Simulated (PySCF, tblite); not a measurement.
# C₅H₁₀Br radical: geometry, infrared bands and EPR parameters

Aim: predict the infrared bands and EPR parameters of C₅H₁₀Br radical (`[CH2][C@@](C)(Br)CC`).

Computed with tblite 0.8.0 and PySCF 2.14.0, with density-fitted response routines of our own, on a single molecule in the gas phase. Atoms count from 0, in the outputs and in this text.

## (1) The molecule as given

16 atoms, charge 0, multiplicity 2; geometry from: force field or distance geometry start.

Bonds of the start (Å): C0–C1 1.53, C1–C2 1.50, C1–Br3 1.94, C1–C4 1.48, C4–C5 1.48, C0–H6 1.13, C0–H7 1.12, C2–H8 1.13, C2–H9 1.09, C2–H10 1.12, C4–H11 1.13, C4–H12 1.11, C5–H13 1.12, C5–H14 1.10, C5–H15 1.12.

## (2) Optimising the geometry with GFN2-xTB

Job settings and geometry (Å):

```
{"job": {"kind": "relax", "xc": "GFN2-xTB", "basis": "xTB"}, "charge": 0, "multiplicity": 2}
C     -1.004400     1.156200     0.738000
C     -0.626800     0.177000    -0.374000
C     -1.242400    -1.142000    -0.019400
Br    -1.501100     0.820200    -1.976600
C      0.830300     0.166500    -0.610800
C      1.719700    -0.198200     0.512100
H     -1.833600     1.821800     0.365300
H     -0.121700     1.744200     1.082300
H     -1.829400    -1.016400     0.936600
H     -0.564300    -1.992500     0.089000
H     -2.008500    -1.447000    -0.782200
H      1.123200     1.217800    -0.903600
H      1.045200    -0.458100    -1.498600
H      2.632700    -0.697000     0.098200
H      1.284600    -0.852300     1.277500
H      2.088900     0.708800     1.054800
```

On the command line:

```sh
$ OMP_NUM_THREADS=1 python probes_run.py task.json out
```

This one command runs all jobs of the session in turn.

The log of the run:

```text
step      E/eV     max force
  0    -538.14712    2.690
  1    -538.53424    1.656
  2    -538.65412    0.848
  3    -538.73860    0.811
  4    -538.83698    0.539
  5    -538.87834    0.496
  6    -538.89659    0.449
  7    -538.92827    0.368
  8    -538.95131    0.381
  9    -538.97819    0.632
 10    -539.01515    0.848
 11    -539.06762    0.936
 12    -539.13168    0.865
 13    -539.21500    0.954
 14    -539.27432    0.810
 15    -539.29405    1.524
 16    -539.37662    0.723
 17    -539.43908    0.862
 18    -539.52662    0.645
 19    -539.55968    0.630
 20    -539.59243    0.745
 21    -539.61901    0.647
 22    -539.64361    0.410
 23    -539.66485    0.382
 24    -539.67681    0.287
 25    -539.69636    0.286
 26    -539.70857    0.253
 27    -539.71778    0.210
 28    -539.72436    0.193
 29    -539.73156    0.208
 30    -539.73965    0.254
 31    -539.74835    0.266
 32    -539.75597    0.222
 33    -539.76119    0.221
 34    -539.76496    0.182
 35    -539.76860    0.217
 36    -539.77282    0.229
 37    -539.77826    0.241
 38    -539.78506    0.270
 39    -539.79287    0.222
 40    -539.80118    0.198
 41    -539.80962    0.223
 42    -539.81732    0.220
 43    -539.82343    0.298
 44    -539.82880    0.230
 45    -539.83331    0.157
 46    -539.83720    0.147
 47    -539.84139    0.156
 48    -539.84719    0.193
 49    -539.85154    0.186
 50    -539.85495    0.131
 51    -539.85684    0.106
 52    -539.85847    0.173
 53    -539.86059    0.188
 54    -539.86427    0.137
 55    -539.86689    0.160
 56    -539.87025    0.159
 57    -539.87375    0.185
 58    -539.87776    0.183
 59    -539.88122    0.130
 60    -539.88356    0.100
 61    -539.88495    0.079
 62    -539.88612    0.096
 63    -539.88740    0.105
 64    -539.88864    0.090
 65    -539.88951    0.073
 66    -539.89002    0.061
 67    -539.89042    0.057
 68    -539.89090    0.061
 69    -539.89135    0.041
 70    -539.89156    0.026
 71    -539.89165    0.021
 72    -539.89172    0.021
 73    -539.89180    0.022
 74    -539.89188    0.022
 75    -539.89196    0.020
 76    -539.89206    0.025
 77    -539.89220    0.031
 78    -539.89243    0.043
 79    -539.89275    0.051
 80    -539.89307    0.042
 81    -539.89332    0.033
 82    -539.89352    0.034
 83    -539.89369    0.033
 84    -539.89385    0.029
 85    -539.89396    0.022
 86    -539.89405    0.024
 87    -539.89416    0.024
 88    -539.89427    0.025
 89    -539.89437    0.021
 90    -539.89445    0.022
 91    -539.89453    0.023
 92    -539.89461    0.025
 93    -539.89468    0.017
 94    -539.89473    0.016
 95    -539.89477    0.015
 96    -539.89481    0.019
 97    -539.89485    0.016
 98    -539.89488    0.012
 99    -539.89489    0.013
100    -539.89491    0.012
101    -539.89494    0.013
102    -539.89496    0.010
103    -539.89498    0.011
104    -539.89499    0.012
105    -539.89501    0.014
106    -539.89505    0.019
107    -539.89511    0.023
108    -539.89521    0.022
109    -539.89532    0.024
110    -539.89545    0.031
111    -539.89565    0.041
112    -539.89590    0.049
113    -539.89615    0.035
114    -539.89630    0.026
115    -539.89634    0.021
116    -539.89638    0.028
117    -539.89642    0.013
118    -539.89645    0.007
```

Along the way: (not every step is listed)

```csv
step,energy from step 0 (eV),largest force (eV/Å)
0,0.0000,2.6901
1,-0.3871,1.6559
2,-0.5070,0.8476
3,-0.5915,0.8110
4,-0.6899,0.5393
5,-0.7312,0.4959
6,-0.7495,0.4494
7,-0.7812,0.3685
8,-0.8042,0.3811
18,-1.3795,0.6453
28,-1.5772,0.1928
38,-1.6379,0.2701
48,-1.7001,0.1929
58,-1.7306,0.1832
68,-1.7438,0.0609
78,-1.7453,0.0434
88,-1.7472,0.0248
98,-1.7478,0.0124
108,-1.7481,0.0222
113,-1.7490,0.0349
114,-1.7492,0.0264
115,-1.7492,0.0207
116,-1.7493,0.0275
117,-1.7493,0.0129
118,-1.7493,0.0070
```

Distances of close pairs at the start and the end, largest changes first:

```csv
bond,before (Å),after (Å),change (Å)
C1–Br3,1.936,3.124,+1.188
C0–C1,1.529,1.355,-0.175
C4–C5,1.478,1.534,+0.055
C0–H6,1.127,1.077,-0.050
C2–H8,1.129,1.086,-0.042
C4–H11,1.130,1.091,-0.039
C0–H7,1.115,1.077,-0.038
C5–H13,1.120,1.087,-0.033
```

The final coordinates are the input of the step that follows.

## (3) Harmonic vibrations with GFN2-xTB

Job settings and geometry (Å):

```
{"job": {"kind": "ir", "xc": "GFN2-xTB", "basis": "xTB"}, "charge": 0, "multiplicity": 2}
C     -1.003112     1.311792     0.287825
C     -0.470072     0.104724    -0.018013
C     -1.250876    -1.152132     0.117634
Br    -2.059040     1.859567    -2.056266
C      0.919406    -0.012391    -0.555372
C      1.915192    -0.288093     0.577904
H     -1.965426     1.393918     0.763886
H     -0.410577     2.209768     0.240617
H     -2.134943    -1.012403     0.733562
H     -0.634108    -1.946422     0.534826
H     -1.573614    -1.478076    -0.872923
H      1.201913     0.914492    -1.056079
H      0.969230    -0.828980    -1.277835
H      2.919589    -0.380522     0.173414
H      1.664627    -1.211062     1.095384
H      1.904212     0.524764     1.300023
```

The log of the run:

```text
mode    cm-1     km/mol
  1      46.1      0.44
  2      60.0      1.35
  3      83.4      0.53
  4     105.4      0.39
  5     150.7     11.16
  6     204.4      0.07
  7     233.9      0.17
  8     384.5      0.08
  9     418.4      0.09
 10     533.8      1.42
 11     777.4      0.08
 12     822.7      2.20
 13     839.7     10.52
 14     926.2     18.57
 15     954.7      1.19
 16     993.5      9.16
 17     996.3      3.27
 18    1046.3      2.13
 19    1069.2     16.44
 20    1091.5      1.21
 21    1224.9      2.85
 22    1283.4      4.31
 23    1314.8     28.16
 24    1381.4     16.93
 25    1392.3     39.34
 26    1405.7      0.88
 27    1456.0      8.01
 28    1459.3      8.30
 29    1480.3      9.61
 30    1496.0      5.73
 31    1500.2      4.20
 32    1592.5    134.69
 33    2983.7      5.34
 34    2986.6     15.88
 35    2997.4     16.04
 36    3021.3      7.92
 37    3038.6     39.61
 38    3042.6     26.44
 39    3046.6     24.45
 40    3052.9     20.68
 41    3102.2      8.04
 42    3134.2      7.39
```

The strongest bands and the atoms that carry them (share of the mass-weighted mode):

```csv
cm⁻¹,km/mol,atoms
926,18.6,"H7 42 %, H6 41 %, C0 14 %"
1315,28.2,"C1 27 %, C4 25 %, H12 23 %"
1392,39.3,"H7 21 %, H6 19 %, H10 16 %, H9 15 %"
1592,134.7,"C1 53 %, C0 34 %"
3039,39.6,"H14 77 %, H15 11 %"
3043,26.4,"H15 71 %, H13 12 %"
3047,24.4,"H13 79 %, H15 11 %"
3053,20.7,H8 92 %
```

The optimised geometry no longer has the bonds of the starting formula, so what follows describes that rearranged structure.

## (4) g tensor and hyperfine couplings: B3LYP/def2-TZVP-core+pcH-1

The job, as its differences from that of step 3:

```diff
@@ -1,2 +1,2 @@
-{"job": {"kind": "ir", "xc": "GFN2-xTB", "basis": "xTB"}, "charge": 0, "multiplicity": 2}
+{"job": {"kind": "epr", "basis": "pcH-1"}, "charge": 0, "multiplicity": 2}
 C     -1.003112     1.311792     0.287825
```

With the program's defaults for keys left out, this is: UKS B3LYP, def2-TZVP-core on Br, pcH-1 on C H, non-relativistic, mean-field spin-orbit, GIAO.

The log of the run:

```text
UKS, coarse grid
  cycle   1  E = -2770.66629984  |g| = 1.57e+00
  cycle   2  E = -2770.68656863  |g| = 5.04e-01
  cycle   3  E = -2770.71390953  |g| = 2.58e-01
  cycle   4  E = -2770.73881632  |g| = 9.13e-02
  cycle   5  E = -2770.74204311  |g| = 2.00e-02
  cycle   6  E = -2770.74226986  |g| = 8.15e-03
  cycle   7  E = -2770.74231616  |g| = 2.00e-03
  cycle   8  E = -2770.74232034  |g| = 1.41e-03
  cycle   9  E = -2770.74232128  |g| = 5.65e-04
UKS, final grid
  cycle   1  E = -2770.74239188  |g| = 6.85e-04
  cycle   2  E = -2770.74239148  |g| = 1.14e-03
  cycle   3  E = -2770.74239214  |g| = 7.28e-05
  cycle   4  E = -2770.74239215  |g| = 5.05e-05
  cycle   5  E = -2770.74239216  |g| = 2.35e-05
E = -2770.74239216 Eh   <S^2> = 0.7573 (exact 0.7500)
g shifts (ppm)      1          2          3
  rmc          -263       -263       -263
  gc            -38        103         94
  oz_so         -30     250786     283650
  total        -329     250626     283483
hyperfine (MHz)  atom isotope    a_iso     a_fc   dipolar eigenvalues
    0   13C      32.21      34.23     -8.62     -5.73     14.35
    1   13C      28.11      27.75    -30.55    -29.63     60.17
    2   13C     -11.03     -11.07     -1.16      0.39      0.77
    3  79Br     391.44      69.09   -489.68   -489.21    978.89
    4   13C      -9.79      -9.83     -1.24      0.35      0.89
    5   13C      23.33      23.28     -2.00     -1.96      3.96
    6    1H       1.95       2.35     -6.83     -1.57      8.40
    7    1H       4.37       4.79     -6.98     -1.84      8.82
    8    1H       4.01       4.06     -2.64     -1.34      3.98
    9    1H      24.24      24.27     -2.19     -1.87      4.06
   10    1H      48.97      48.95     -2.73     -1.13      3.86
   11    1H       8.13       8.20     -2.74     -1.22      3.97
   12    1H      12.73      12.72     -2.22     -1.54      3.76
   13    1H       6.77       6.79     -1.42     -0.74      2.16
   14    1H      -1.39      -1.37     -2.06     -1.10      3.16
   15    1H      -0.82      -0.78     -2.34     -1.08      3.43
```

Run time: 2.8 min. Hardware: 1 thread of Arm Neoverse V2, shared host; peak memory 1.2 GiB.

Principal g values 2.00199, 2.25295, 2.28580; g(iso) = 2.18025, against 2.00232 for a free electron.

Hyperfine couplings, nucleus by nucleus at this fixed geometry (no averaging over rotations):

| nuclei | isotope | a(iso) (MHz) | a(iso) (G, at g = 2.0023) | largest dipolar term (MHz) |
| --- | --- | --- | --- | --- |
| Br3 | 79Br | 391.4 | 139.7 | 978.9 |
| H10 | 1H | 49.0 | 17.5 | 3.9 |
| C0 | 13C | 32.2 | 11.5 | 14.3 |
| C1 | 13C | 28.1 | 10.0 | 60.2 |
| H9 | 1H | 24.2 | 8.7 | 4.1 |
| C5 | 13C | 23.3 | 8.3 | 4.0 |
| H12 | 1H | 12.7 | 4.5 | 3.8 |
| C2 | 13C | -11.0 | -3.9 | -1.2 |
| C4 | 13C | -9.8 | -3.5 | -1.2 |
| H11 | 1H | 8.1 | 2.9 | 4.0 |
| H13 | 1H | 6.8 | 2.4 | 2.2 |
| H7 | 1H | 4.4 | 1.6 | 8.8 |
| H8 | 1H | 4.0 | 1.4 | 4.0 |
| H6 | 1H | 1.9 | 0.7 | 8.4 |

Mulliken spin populations:

C0 0.02; C1 0.35; C2 -0.03; Br3 0.63; C4 -0.03; C5 0.01; H6 0.00; H7 0.00; H8 0.00; H9 0.01; H10 0.02; H11 0.00; H12 0.01; H13 0.00; H14 0.00; H15 0.00

Orbitals, density, ELF and potential are computed afterwards from the orbital file.

ELF in a plane through or near 5 of the atoms.

Ten even steps from '0' (0.00) to '9' (1.00):
```
0000000000000000000000000000
0000000000000000000000000000
0000000000000000000000000000
0000000000000000000022210000
0000000000000002100134431000
0000000000000017620256652100
0000011000022005741256653100
0000588632233003554235653100
0002899965654546874212432100
0002899921876842873101111000
0000367655645731630000000000
0000012688411379841000000000
0000002899400353255310000000
0000001675008995266520000000
0000000110039998454310000000
0000000000049996110000000000
0000000000016762000000000000
0000000000000000000000000000
0000000000000000000000000000
0000000000000000000000000000
```
The map spans 11.0 Å across and 9.4 Å up, centred on the molecule. Atoms in the plane (x, y in Å): C1 (0.5, 0.0), C2 (0.9, -1.5), C5 (-2.0, 0.1), H9 (0.0, -2.1), H13 (-2.9, 0.4).

On the surface of density 0.002 e/bohr³ the electrostatic potential runs from -1.13 V near Br3 to 1.09 V near H9.

The spin density lies nearest to Br3 57 %; C1 25 %; C0 7 %.

## (5) Summary of results

```
                                 quantity                   value
strongest single infrared mode (GFN2-xTB)   1592 cm⁻¹, 135 km/mol
             zero-point energy (GFN2-xTB)           84.5 kcal/mol
                           g(iso) (B3LYP)                 2.18025
                                     ⟨S²⟩      0.757 (exact 0.75)
                           largest a(iso)  79Br on Br3, 391.4 MHz
    surface potential, least and greatest      -1.13 V and 1.09 V
```

In words: Over 118 steps the energy fell by 1.749 eV; of the close pairs, C1–Br3 changed most, 1.936 to 3.124 Å. No mode is imaginary among the 42: a minimum at this level. The strongest single mode, at 1592 cm⁻¹, moves mainly C1 and C0. Unscaled tight-binding wavenumbers are off by several per cent, some by more. Its intensities can rank the bands wrongly. The structure rearranged or came apart on optimisation; the results belong to the end geometry, not to the formula as drawn. The largest share of the spin, 0.63 e, sits on Br3. The isotropic g lies 177.9 ppt above the free-electron value. The hyperfine terms hold no scalar relativity, which the heavier nuclei need.
